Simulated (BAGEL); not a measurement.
**HF/STO-3G (density fitting with qzvpp-jkfit) run of B2NH5O (SMILES BOBN)**

Aim: the energy change on altering one bond length of B2NH5O at HF/STO-3G (density fitting with qzvpp-jkfit), from 2 runs. 

The calculation is run with BAGEL 1.2.2.

1 further run of the same task is left out (set aside as unsound or not needed). Runs told in other sessions of the task aren't counted.

## Step 1: The structure to begin with

B2NH5O has 9 atoms, charge 0, and is taken as a singlet. As SMILES, `BOBN`. Geometry: relaxed at GFN2-xTB. This is one conformer, not always the lowest.

Bond lengths: B1–O2 1.295 Å, O2–B3 1.322 Å, B3–N4 1.403 Å, B1–H5 1.185 Å, B1–H6 1.185 Å, B3–H7 1.177 Å, N4–H8 1.005 Å, N4–H9 1.002 Å. Angles: B1–O2–B3 178.8°, O2–B3–N4 120.4°, O2–B1–H5 120.0°, O2–B1–H6 119.9°, O2–B3–H7 120.1°, N4–B3–H7 119.5°, B3–N4–H8 122.6°, B3–N4–H9 123.8°, H5–B1–H6 120.1°, H8–N4–H9 113.6°.

## Step 2: A single-point energy at HF/STO-3G (density fitting with qzvpp-jkfit)

Input file hf.json:

```json
{ "bagel": [

{
  "title": "molecule",
  "basis": "sto-3g",
  "df_basis": "qzvpp-jkfit",
  "angstrom": true,
  "geometry": [
    { "atom": "B", "xyz": [   -0.554830,    1.774420,    0.183280 ] },
    { "atom": "O", "xyz": [   -0.246110,    0.526480,    0.337160 ] },
    { "atom": "B", "xyz": [    0.079630,   -0.748010,    0.469550 ] },
    { "atom": "N", "xyz": [    0.590370,   -1.467420,   -0.621680 ] },
    { "atom": "H", "xyz": [   -1.652690,    2.076220,   -0.143520 ] },
    { "atom": "H", "xyz": [    0.259820,    2.612800,    0.374500 ] },
    { "atom": "H", "xyz": [   -0.057600,   -1.287220,    1.506670 ] },
    { "atom": "H", "xyz": [    0.726140,   -1.053970,   -1.527620 ] },
    { "atom": "H", "xyz": [    0.855280,   -2.433300,   -0.578330 ] }
  ]
},
{
  "title": "hf"
},
{
  "title": "print",
  "file": "orbitals.molden",
  "orbitals": true
}

]}
```

Run with:

```sh
$ BAGEL_NUM_THREADS=1 BAGEL hf.json > hf.out
```

Standard output:

```text
* using 1 threads per process

  ===============================================================
  ===============================================================

  *** Geometry ***

  { "atom" : "B", "xyz" : [     -1.048477,      3.353168,      0.346349 ] },
  { "atom" : "O", "xyz" : [     -0.465080,      0.994903,      0.637140 ] },
  { "atom" : "B", "xyz" : [      0.150479,     -1.413534,      0.887321 ] },
  { "atom" : "N", "xyz" : [      1.115638,     -2.773022,     -1.174805 ] },
  { "atom" : "H", "xyz" : [     -3.123131,      3.923487,     -0.271213 ] },
  { "atom" : "H", "xyz" : [      0.490989,      4.937476,      0.707702 ] },
  { "atom" : "H", "xyz" : [     -0.108848,     -2.432493,      2.847194 ] },
  { "atom" : "H", "xyz" : [      1.372206,     -1.991715,     -2.886783 ] },
  { "atom" : "H", "xyz" : [      1.616245,     -4.598271,     -1.092885 ] },

  Number of auxiliary basis functions:      394

  Since a DF basis is specified, we compute 2- and 3-index integrals:
    o Being stored without compression. Storage requirement is 0.002 GB

  Number of basis functions:       25
  Number of electrons      :       30

    * METHOD: MOLECULE                             0.10

  *** RHF ***

  === Nuclear Repulsion ===
   102.5395877328

      * DIIS with orbital gradients will be used.

  === RHF iteration (sto-3g) ===
      0       -179.31806167          0.01551035           0.01
      1       -179.36704036          0.00440088           0.01
      2       -179.37088576          0.00118983           0.01
      3       -179.37122729          0.00020229           0.01
      4       -179.37123585          0.00005081           0.01
      5       -179.37123686          0.00001187           0.01
      6       -179.37123692          0.00000206           0.01
      7       -179.37123692          0.00000029           0.01
      8       -179.37123692          0.00000006           0.01
      9       -179.37123692          0.00000002           0.01
     10       -179.37123692          0.00000001           0.01
    * SCF iteration converged.

    * Permanent dipole moment:
           (   -0.269515,     0.550797,     0.400807) a.u.

    * METHOD: HF                                   0.13

    * METHOD: PRINT                                0.00

  ===============================================================
```

Wall time 0.36 s (1 thread of Arm Neoverse V1, shared host).

## Step 3: The distorted shape

Input file input.json:

```json
{ "bagel" : [

{
  "title" : "molecule",
  "basis" : "sto-3g",
  "df_basis" : "qzvpp-jkfit",
  "angstrom" : true,
  "geometry" : [
    { "atom" : "B", "xyz" : [   -0.677025,    1.648666,    0.154598 ] },
    { "atom" : "O", "xyz" : [   -0.368305,    0.400726,    0.308478 ] },
    { "atom" : "B", "xyz" : [   -0.042565,   -0.873764,    0.440868 ] },
    { "atom" : "N", "xyz" : [    0.468175,   -1.593174,   -0.650362 ] },
    { "atom" : "H", "xyz" : [   -1.774885,    1.950466,   -0.172202 ] },
    { "atom" : "H", "xyz" : [    0.259820,    2.612800,    0.374500 ] },
    { "atom" : "H", "xyz" : [   -0.179795,   -1.412974,    1.477988 ] },
    { "atom" : "H", "xyz" : [    0.603945,   -1.179724,   -1.556302 ] },
    { "atom" : "H", "xyz" : [    0.733085,   -2.559054,   -0.607012 ] }
  ]
},
{ "title" : "hf" },
{ "title" : "print", "file" : "orbitals.molden", "orbitals" : true }

]}
```

Run with:

```sh
$ BAGEL_NUM_THREADS=1 BAGEL input.json > input.out
```

Standard output:

```text
* using 1 threads per process

  ===============================================================
  ===============================================================

  *** Geometry ***

  { "atom" : "B", "xyz" : [     -1.279392,      3.115527,      0.292148 ] },
  { "atom" : "O", "xyz" : [     -0.695996,      0.757262,      0.582939 ] },
  { "atom" : "B", "xyz" : [     -0.080436,     -1.651175,      0.833120 ] },
  { "atom" : "N", "xyz" : [      0.884723,     -3.010663,     -1.229006 ] },
  { "atom" : "H", "xyz" : [     -3.354047,      3.685847,     -0.325415 ] },
  { "atom" : "H", "xyz" : [      0.490989,      4.937476,      0.707702 ] },
  { "atom" : "H", "xyz" : [     -0.339763,     -2.670134,      2.792993 ] },
  { "atom" : "H", "xyz" : [      1.141291,     -2.229355,     -2.940985 ] },
  { "atom" : "H", "xyz" : [      1.385330,     -4.835911,     -1.147086 ] },

  Number of auxiliary basis functions:      394

  Since a DF basis is specified, we compute 2- and 3-index integrals:
    o Being stored without compression. Storage requirement is 0.002 GB

  Number of basis functions:       25
  Number of electrons      :       30

    * METHOD: MOLECULE                             0.10

  *** RHF ***

  === Nuclear Repulsion ===
   102.0347141634

      * DIIS with orbital gradients will be used.

  === RHF iteration (sto-3g) ===
      0       -179.29705632          0.01583376           0.01
      1       -179.34833864          0.00446106           0.01
      2       -179.35233668          0.00124111           0.01
      3       -179.35271089          0.00021062           0.01
      4       -179.35272044          0.00005461           0.01
      5       -179.35272155          0.00001370           0.01
      6       -179.35272163          0.00000249           0.01
      7       -179.35272163          0.00000039           0.01
      8       -179.35272163          0.00000008           0.01
      9       -179.35272163          0.00000003           0.01
     10       -179.35272163          0.00000001           0.01
    * SCF iteration converged.

    * Permanent dipole moment:
           (   -0.230677,     0.603554,     0.412646) a.u.

    * METHOD: HF                                   0.13

    * METHOD: PRINT                                0.00

  ===============================================================
```

It took 0.36 s on 1 thread of Arm Neoverse V1, shared host.

## Step 4: Summary of results

Level: HF/STO-3G (density fitting with qzvpp-jkfit).

| quantity | value |
| --- | --- |
| first shape: total energy | -179.37124 Eh |
| first shape: dipole moment | 1.86 D |
| first shape: HOMO energy | -8.86 eV |
| first shape: LUMO energy | 8.53 eV |
| first shape: HOMO–LUMO gap | 17.39 eV |
| distorted shape: total energy | -179.35272 Eh |
| distorted shape: dipole moment | 1.95 D |
| distorted shape: HOMO energy | -8.70 eV |
| distorted shape: LUMO energy | 8.55 eV |
| distorted shape: HOMO–LUMO gap | 17.25 eV |
| energy change with the B1–H6 bond stretched from 1.185 to 1.362 Å | 0.504 eV |

In words: With the B1–H6 bond stretched from 1.185 to 1.362 Å the energy rises by 0.50 eV (11.6 kcal/mol). The first shape isn't relaxed at this level, so the change isn't measured from a minimum. The minimal basis adds a large error of its own.
